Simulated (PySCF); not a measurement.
# B9SbH9−: NMR shieldings

Wanted: NMR shieldings for B9SbH9−.

Programs: PySCF 2.14.0, with routines of our own; each step states its level. All values are computed. Atoms count from 0.

## Step 1: The system as given

19 atoms, charge -1, multiplicity 1; geometry from: GFN2-xTB.

## Step 2: Geometry optimisation at PBE0-D3(BJ)/def2-SVP

Job settings and geometry (Å):

```
{"job": {"xc": "PBE0", "basis": "def2-SVP", "d3": "d3bj", "grid": 1, "maxiter": 30, "shake": 0.03, "kind": "geom"}, "charge": -1, "multiplicity": 1}
B      0.253320     0.601180    -1.395880
B     -0.261470     0.961280     1.205980
B      1.231300     0.886450     0.087340
B      1.191390    -0.627100    -0.709870
B     -0.758740    -0.747800    -1.026150
B      0.775610    -0.411650     1.124410
Sb    -0.057920     2.674710    -0.318030
B     -1.008030    -0.504150     0.821580
B      0.046620    -1.624480     0.252410
B     -1.352860     0.751540    -0.278420
H      0.336550     0.924120    -2.535050
H     -0.422940     1.485090     2.294440
H      2.309150     1.361670     0.217750
H      1.961380    -1.106950    -1.275090
H     -1.399130    -1.319550    -1.839720
H      1.447850    -0.692040     2.102080
H     -1.940160    -0.873100     1.530270
H      0.062640    -2.805470     0.352070
H     -2.477310     1.059710    -0.525550
```

Started as:

```bash
OMP_NUM_THREADS=1 python heavy_run.py task.json out
```

One launch serves the whole session: the jobs run in the order shown.

The log of the run:

```text
step   0  E = -469.06613027  max force = 0.095239
step   1  E = -469.09181479  max force = 0.032160
step   2  E = -469.09859933  max force = 0.014002
step   3  E = -469.10083049  max force = 0.008882
step   4  E = -469.10149271  max force = 0.007162
step   5  E = -469.10202242  max force = 0.002760
step   6  E = -469.10211925  max force = 0.002152
step   7  E = -469.10218313  max force = 0.001402
step   8  E = -469.10220311  max force = 0.000900
step   9  E = -469.10221092  max force = 0.000497
step  10  E = -469.10221332  max force = 0.000313
optimisation converged
```

Run time: 5.7 min. Hardware: 1 thread of Arm Neoverse V1, shared host; peak memory 0.99 GiB.

The steps of the relaxation:

```
step  energy from step 0 (eV)  largest force component (eV/Å)
   0                   0.0000                          4.8974
   1                  -0.6989                          1.6537
   2                  -0.8835                          0.7200
   3                  -0.9442                          0.4567
   4                  -0.9623                          0.3683
   5                  -0.9767                          0.1419
   6                  -0.9793                          0.1107
   7                  -0.9810                          0.0721
   8                  -0.9816                          0.0463
   9                  -0.9818                          0.0256
  10                  -0.9819                          0.0161
```

Close pairs (by a distance rule), those that changed most:

```
  bond  before (Å)  after (Å)  change (Å)
B3–H13       1.069      1.210      +0.141
 B3–B4       1.979      1.846      -0.133
 B0–B2       1.799      1.909      +0.109
 B1–B7       1.689      1.786      +0.097
 B0–B3       1.691      1.786      +0.095
 B3–B8       1.798      1.708      -0.089
B0–Sb6       2.358      2.275      -0.083
 B7–B9       1.705      1.786      +0.082
```

The next job starts from the end point, and lists it.

```
                         at the end point                value
  point group (found at 0.08 Å tolerance)                  C4v
rotational constants (GHz, main isotopes)  2.468, 0.786, 0.786
```

## Step 3: NMR shieldings: PBE0/pcSseg-1 Sb:us-x2c-TZVPall-2c, spin–orbit

Job settings and geometry (Å):

```
{"job": {"kind": "hnmr", "xc": "PBE0", "basis": {"default": "pcSseg-1", "Sb": "us-x2c-TZVPall-2c"}, "rel": "so"}, "charge": -1, "multiplicity": 1}
B      0.184460     0.692155    -1.432798
B     -0.250226     1.033321     1.209694
B      1.298103     0.936472     0.097803
B      1.076042    -0.657533    -0.676862
B     -0.745156    -0.758158    -0.963884
B      0.778845    -0.424406     1.131498
Sb    -0.093788     2.676313    -0.355785
B     -1.043383    -0.524127     0.843885
B      0.053470    -1.681306     0.231106
B     -1.363757     0.790482    -0.322292
H      0.361181     0.884212    -2.612995
H     -0.449371     1.514760     2.300229
H      2.431504     1.333709     0.233611
H      2.013045    -1.127645    -1.281741
H     -1.393386    -1.315703    -1.819532
H      1.457000    -0.688375     2.097682
H     -1.952257    -0.876697     1.560018
H      0.095143    -2.874563     0.391885
H     -2.520218     1.060548    -0.546952
```

Method: PBE0/pcSseg-1 Sb:us-x2c-TZVPall-2c GIAO NMR shielding, X2C with spin-orbit coupling, screened-nuclear two-electron part, Gaussian nuclei, gas phase.

The log of the run:

```text
spin-free SCF
coarse grid: 76896 points
cycle   1  E = -6709.2212940169  dE =  2.255e+00  |g| = 8.195e-01  |ddm| = 1.459e+01
cycle   2  E = -6708.1435108362  dE =  1.078e+00  |g| = 2.010e+00  |ddm| = 3.762e+00
cycle   3  E = -6709.4409661174  dE = -1.297e+00  |g| = 1.600e-01  |ddm| = 2.782e+00
cycle   4  E = -6709.4397229664  dE =  1.243e-03  |g| = 1.759e-01  |ddm| = 4.936e-01
cycle   5  E = -6709.4487355906  dE = -9.013e-03  |g| = 3.070e-02  |ddm| = 2.589e-01
cycle   6  E = -6709.4489116665  dE = -1.761e-04  |g| = 4.976e-03  |ddm| = 3.420e-02
cycle   7  E = -6709.4489170397  dE = -5.373e-06  |g| = 1.619e-03  |ddm| = 8.005e-03
final grid: 163264 points
cycle   8  E = -6709.4472196157  dE = -2.976e-07  |g| = 2.436e-03  |ddm| = 7.139e-03
cycle   9  E = -6709.4472173110  dE =  2.305e-06  |g| = 3.668e-03  |ddm| = 6.064e-03
cycle  10  E = -6709.4472204829  dE = -3.172e-06  |g| = 6.472e-04  |ddm| = 4.304e-03
cycle  11  E = -6709.4472205594  dE = -7.647e-08  |g| = 2.883e-04  |ddm| = 9.391e-04
cycle  12  E = -6709.4472205776  dE = -1.822e-08  |g| = 1.466e-04  |ddm| = 5.642e-04
cycle  13  E = -6709.4472205838  dE = -6.198e-09  |g| = 8.130e-06  |ddm| = 2.135e-04
converged SCF energy = -6709.4472205838
two-component SCF
cycle   1  E = -6708.7137356931  dE = -6.709e+03  |FDS-SDF| = 4.860e+01
cycle   2  E = -6710.3908960855  dE = -1.677e+00  |FDS-SDF| = 3.447e-01
cycle   3  E = -6710.3914622161  dE = -5.661e-04  |FDS-SDF| = 1.029e-02
cycle   4  E = -6710.3914868678  dE = -2.465e-05  |FDS-SDF| = 5.780e-03
cycle   5  E = -6710.3914915013  dE = -4.633e-06  |FDS-SDF| = 3.017e-03
cycle   6  E = -6710.3914945277  dE = -3.026e-06  |FDS-SDF| = 1.280e-03
cycle   7  E = -6710.3914954995  dE = -9.717e-07  |FDS-SDF| = 3.793e-04
cycle   8  E = -6710.3914955996  dE = -1.001e-07  |FDS-SDF| = 8.458e-05
cycle   9  E = -6710.3914956044  dE = -4.808e-09  |FDS-SDF| = 3.881e-05
converged, E = -6710.3914956044

Field gradients (au) and densities at the nuclei (bohr^-3)
atom        Vxx        Vyy        Vzz        centre      nuclear mean
  0 B      0.0496     0.0875    -0.1371         64.463         64.463
  1 B      0.0493     0.0879    -0.1372         64.463         64.463
  2 B      0.0491     0.0879    -0.1370         64.463         64.463
  3 B     -0.0219    -0.0993     0.1212         64.448         64.448
  4 B     -0.0216    -0.0997     0.1212         64.448         64.448
  5 B     -0.0219    -0.0998     0.1217         64.448         64.448
  6 Sb     0.3775     0.3868    -0.7643     190777.269     189341.190
  7 B     -0.0221    -0.0996     0.1217         64.448         64.448
  8 B      0.0551     0.0554    -0.1105         64.506         64.506
  9 B      0.0490     0.0880    -0.1369         64.463         64.463
 10 H     -0.1043    -0.1099     0.2143          0.365          0.365
 11 H     -0.1044    -0.1100     0.2144          0.365          0.365
 12 H     -0.1043    -0.1100     0.2143          0.365          0.365
 13 H     -0.1029    -0.1106     0.2135          0.366          0.366
 14 H     -0.1033    -0.1109     0.2142          0.366          0.366
 15 H     -0.1033    -0.1109     0.2142          0.366          0.366
 16 H     -0.1032    -0.1109     0.2142          0.366          0.366
 17 H     -0.1100    -0.1100     0.2201          0.367          0.367
 18 H     -0.1043    -0.1100     0.2143          0.365          0.365
without picture change
  6 Sb                          -0.8374                    394862.346

Core orbital energies (eV)
atom   shell        mean    spread
  6 Sb 1s       -30339.660   0.000
  6 Sb 2s        -4637.153   0.000
  6 Sb 3s         -916.177   0.000
  6 Sb 4s         -151.541   0.000
  6 Sb 2p1/2     -4334.644   0.000
  6 Sb 2p3/2     -4083.339   0.005
  6 Sb 3p1/2      -792.370   0.000
  6 Sb 3p3/2      -745.511   0.026
  6 Sb 4p1/2      -109.139   0.000
  6 Sb 4p3/2      -100.443   0.031
  6 Sb 3d3/2      -527.396   0.015
  6 Sb 3d5/2      -517.833   0.019
  6 Sb 4d3/2       -32.938   0.001
  6 Sb 4d5/2       -31.684   0.016

Shielding tensors (ppm)
atom      isotropic    diamagn.    paramagn.     s11        s22        s33       span
  0 B       126.82      194.15      -67.33      91.41     124.04     165.00      73.59
  1 B       126.68      194.21      -67.53      91.24     123.89     164.90      73.66
  2 B       126.68      194.21      -67.53      91.16     123.96     164.93      73.77
  3 B       129.08      195.23      -66.16     101.55     133.35     152.33      50.78
  4 B       129.13      195.23      -66.11     101.57     133.45     152.36      50.79
  5 B       129.03      195.27      -66.23     101.48     133.21     152.41      50.94
  6 Sb     4397.64     4860.51     -462.87    4355.78    4411.20    4425.93      70.15
  7 B       128.99      195.28      -66.29     101.45     133.16     152.37      50.93
  8 B        64.84      193.81     -128.97      53.85      70.31      70.36      16.51
  9 B       126.71      194.22      -67.51      91.18     124.06     164.89      73.70
 10 H        29.91       29.29        0.62      21.77      25.81      42.14      20.37
 11 H        29.90       29.30        0.60      21.79      25.81      42.12      20.33
 12 H        29.90       29.30        0.60      21.78      25.81      42.12      20.33
 13 H        29.97       28.70        1.27      23.21      25.52      41.19      17.98
 14 H        29.98       28.71        1.28      23.22      25.53      41.20      17.98
 15 H        29.99       28.72        1.27      23.23      25.54      41.19      17.96
 16 H        29.98       28.71        1.27      23.23      25.53      41.19      17.97
 17 H        23.08       29.74       -6.66      19.34      19.34      30.56      11.22
 18 H        29.90       29.29        0.61      21.79      25.81      42.11      20.33
```

It took 10 min on 1 thread of Arm Neoverse V1, shared host; peak memory 2.1 GiB.

In short:

```
                       quantity       value
energy from spin-orbit coupling  -0.9443 Eh
```

## Step 4: NMR shieldings: PBE0/pcSseg-1 Sb:us-x2c-TZVPall-2c, spin-free

Settings changed since step 3:

```diff
@@ -1,2 +1,2 @@
-{"job": {"kind": "hnmr", "xc": "PBE0", "basis": {"default": "pcSseg-1", "Sb": "us-x2c-TZVPall-2c"}, "rel": "so"}, "charge": -1, "multiplicity": 1}
+{"job": {"kind": "hnmr", "xc": "PBE0", "basis": {"default": "pcSseg-1", "Sb": "us-x2c-TZVPall-2c"}, "rel": "sf"}, "charge": -1, "multiplicity": 1}
 B      0.184460     0.692155    -1.432798
```

Level: PBE0/pcSseg-1 Sb:us-x2c-TZVPall-2c GIAO NMR shielding, spin-free X2C, Gaussian nuclei, gas phase.

The log of the run:

```text
spin-free SCF
coarse grid: 76896 points
cycle   1  E = -6709.2212940169  dE =  2.255e+00  |g| = 8.195e-01  |ddm| = 1.459e+01
cycle   2  E = -6708.1435108362  dE =  1.078e+00  |g| = 2.010e+00  |ddm| = 3.762e+00
cycle   3  E = -6709.4409661174  dE = -1.297e+00  |g| = 1.600e-01  |ddm| = 2.782e+00
cycle   4  E = -6709.4397229664  dE =  1.243e-03  |g| = 1.759e-01  |ddm| = 4.936e-01
cycle   5  E = -6709.4487355906  dE = -9.013e-03  |g| = 3.070e-02  |ddm| = 2.589e-01
cycle   6  E = -6709.4489116665  dE = -1.761e-04  |g| = 4.976e-03  |ddm| = 3.420e-02
cycle   7  E = -6709.4489170397  dE = -5.373e-06  |g| = 1.619e-03  |ddm| = 8.005e-03
final grid: 163264 points
cycle   8  E = -6709.4472196157  dE = -2.976e-07  |g| = 2.436e-03  |ddm| = 7.139e-03
cycle   9  E = -6709.4472173110  dE =  2.305e-06  |g| = 3.668e-03  |ddm| = 6.064e-03
cycle  10  E = -6709.4472204829  dE = -3.172e-06  |g| = 6.472e-04  |ddm| = 4.304e-03
cycle  11  E = -6709.4472205594  dE = -7.647e-08  |g| = 2.883e-04  |ddm| = 9.391e-04
cycle  12  E = -6709.4472205776  dE = -1.822e-08  |g| = 1.466e-04  |ddm| = 5.642e-04
cycle  13  E = -6709.4472205838  dE = -6.198e-09  |g| = 8.130e-06  |ddm| = 2.135e-04
converged SCF energy = -6709.4472205838
check of the scalar solution
cycle   1  E = -6709.4472205839  dE = -6.709e+03  |FDS-SDF| = 4.963e+00
cycle   2  E = -6709.4484223285  dE = -1.202e-03  |FDS-SDF| = 3.377e-03
cycle   3  E = -6709.4484223295  dE = -9.768e-10  |FDS-SDF| = 8.644e-05
converged, E = -6709.4484223295

Field gradients (au) and densities at the nuclei (bohr^-3)
atom        Vxx        Vyy        Vzz        centre      nuclear mean
  0 B      0.0493     0.0877    -0.1370         64.463         64.463
  1 B      0.0490     0.0881    -0.1371         64.463         64.463
  2 B      0.0488     0.0881    -0.1369         64.463         64.463
  3 B     -0.0220    -0.0993     0.1213         64.448         64.448
  4 B     -0.0216    -0.0996     0.1213         64.448         64.448
  5 B     -0.0220    -0.0998     0.1218         64.448         64.448
  6 Sb     0.3844     0.3936    -0.7779     190658.300     189222.220
  7 B     -0.0221    -0.0996     0.1218         64.448         64.448
  8 B      0.0551     0.0555    -0.1106         64.506         64.506
  9 B      0.0487     0.0882    -0.1368         64.462         64.462
 10 H     -0.1043    -0.1100     0.2143          0.365          0.365
 11 H     -0.1043    -0.1100     0.2144          0.365          0.365
 12 H     -0.1043    -0.1100     0.2143          0.365          0.365
 13 H     -0.1029    -0.1106     0.2135          0.366          0.366
 14 H     -0.1032    -0.1109     0.2142          0.366          0.366
 15 H     -0.1032    -0.1109     0.2142          0.366          0.366
 16 H     -0.1032    -0.1109     0.2142          0.366          0.366
 17 H     -0.1100    -0.1100     0.2201          0.367          0.367
 18 H     -0.1043    -0.1100     0.2143          0.365          0.365
without picture change
  6 Sb                          -0.8548                    394877.164

Core orbital energies (eV)
atom   shell        mean    spread
  6 Sb 1s       -30341.375   0.000
  6 Sb 2s        -4637.503   0.000
  6 Sb 3s         -916.269   0.000
  6 Sb 4s         -151.570   0.000
  6 Sb 2p        -4163.996   0.009
  6 Sb 3p         -760.597   0.044
  6 Sb 4p         -103.249   0.049
  6 Sb 3d         -521.701   0.021
  6 Sb 4d          -32.202   0.022

Shielding tensors (ppm)
atom      isotropic    diamagn.    paramagn.     s11        s22        s33       span
  0 B       125.71      193.93      -68.23      94.23     119.13     163.75      69.52
  1 B       125.57      194.00      -68.43      94.08     118.98     163.65      69.58
  2 B       125.59      193.99      -68.41      94.02     119.05     163.68      69.66
  3 B       129.48      194.96      -65.48     100.47     132.98     154.99      54.52
  4 B       129.53      194.97      -65.43     100.49     133.08     155.03      54.53
  5 B       129.44      195.00      -65.56     100.39     132.84     155.08      54.69
  6 Sb     3441.50     5284.30    -1842.80    3434.58    3438.74    3451.18      16.60
  7 B       129.40      195.01      -65.61     100.37     132.80     155.05      54.68
  8 B        66.29      193.39     -127.10      49.86      74.48      74.53      24.67
  9 B       125.62      194.00      -68.39      94.08     119.14     163.63      69.55
 10 H        30.20       29.28        0.92      21.94      26.44      42.22      20.28
 11 H        30.20       29.29        0.91      21.96      26.44      42.19      20.23
 12 H        30.20       29.29        0.91      21.95      26.45      42.19      20.24
 13 H        30.35       28.70        1.65      24.21      25.70      41.14      16.93
 14 H        30.36       28.71        1.65      24.22      25.71      41.15      16.94
 15 H        30.36       28.72        1.64      24.22      25.71      41.14      16.92
 16 H        30.36       28.71        1.65      24.22      25.71      41.15      16.92
 17 H        25.66       29.74       -4.08      22.92      22.92      31.13       8.22
 18 H        30.20       29.28        0.92      21.96      26.45      42.19      20.23
```

It took 3.4 min on 1 thread of Arm Neoverse V1, shared host; peak memory 1.5 GiB.

## Step 5: Shieldings side by side

```
                                                   run     Sb6   H17    B8     B0     B1     B2     B9     time
step 3, PBE0/pcSseg-1 Sb:us-x2c-TZVPall-2c, spin–orbit  4397.6  23.1  64.8  126.8  126.7  126.7  126.7   10 min
 step 4, PBE0/pcSseg-1 Sb:us-x2c-TZVPall-2c, spin-free  3441.5  25.7  66.3  125.7  125.6  125.6  125.6  3.4 min
```

## Step 6: Summary of results

| quantity | value |
| --- | --- |
| point group | C4v |
| rotational constants (main isotopes) | 2.47, 0.79, 0.79 GHz |
| energy from spin-orbit coupling (step 3, PBE0/pcSseg-1 Sb:us-x2c-TZVPall-2c, spin–orbit) | -0.9443 Eh |
| shieldings (step 3, PBE0/pcSseg-1 Sb:us-x2c-TZVPall-2c, spin–orbit) | B0 126.8, B1 126.7, B2 126.7, B3 129.1, B4 129.1, B5 129.0, Sb6 4397.6, B7 129.0, B8 64.8, B9 126.7 ppm |
| shieldings (step 4, PBE0/pcSseg-1 Sb:us-x2c-TZVPall-2c, spin-free) | B0 125.7, B1 125.6, B2 125.6, B3 129.5, B4 129.5, B5 129.4, Sb6 3441.5, B7 129.4, B8 66.3, B9 125.6 ppm |

In words: The start was shaken at random, so part of the energy gained undoes that. Relaxing lowered the energy by 0.982 eV in 10 steps; the close pair that moved most is B3–H13, from 1.069 to 1.210 Å. A contracted two-component basis is stiff near heavy nuclei, so the absolute shieldings of the heavy atoms from it are rough. Sb6 moves most between the runs, by 956 ppm; the labels say what changes from run to run.
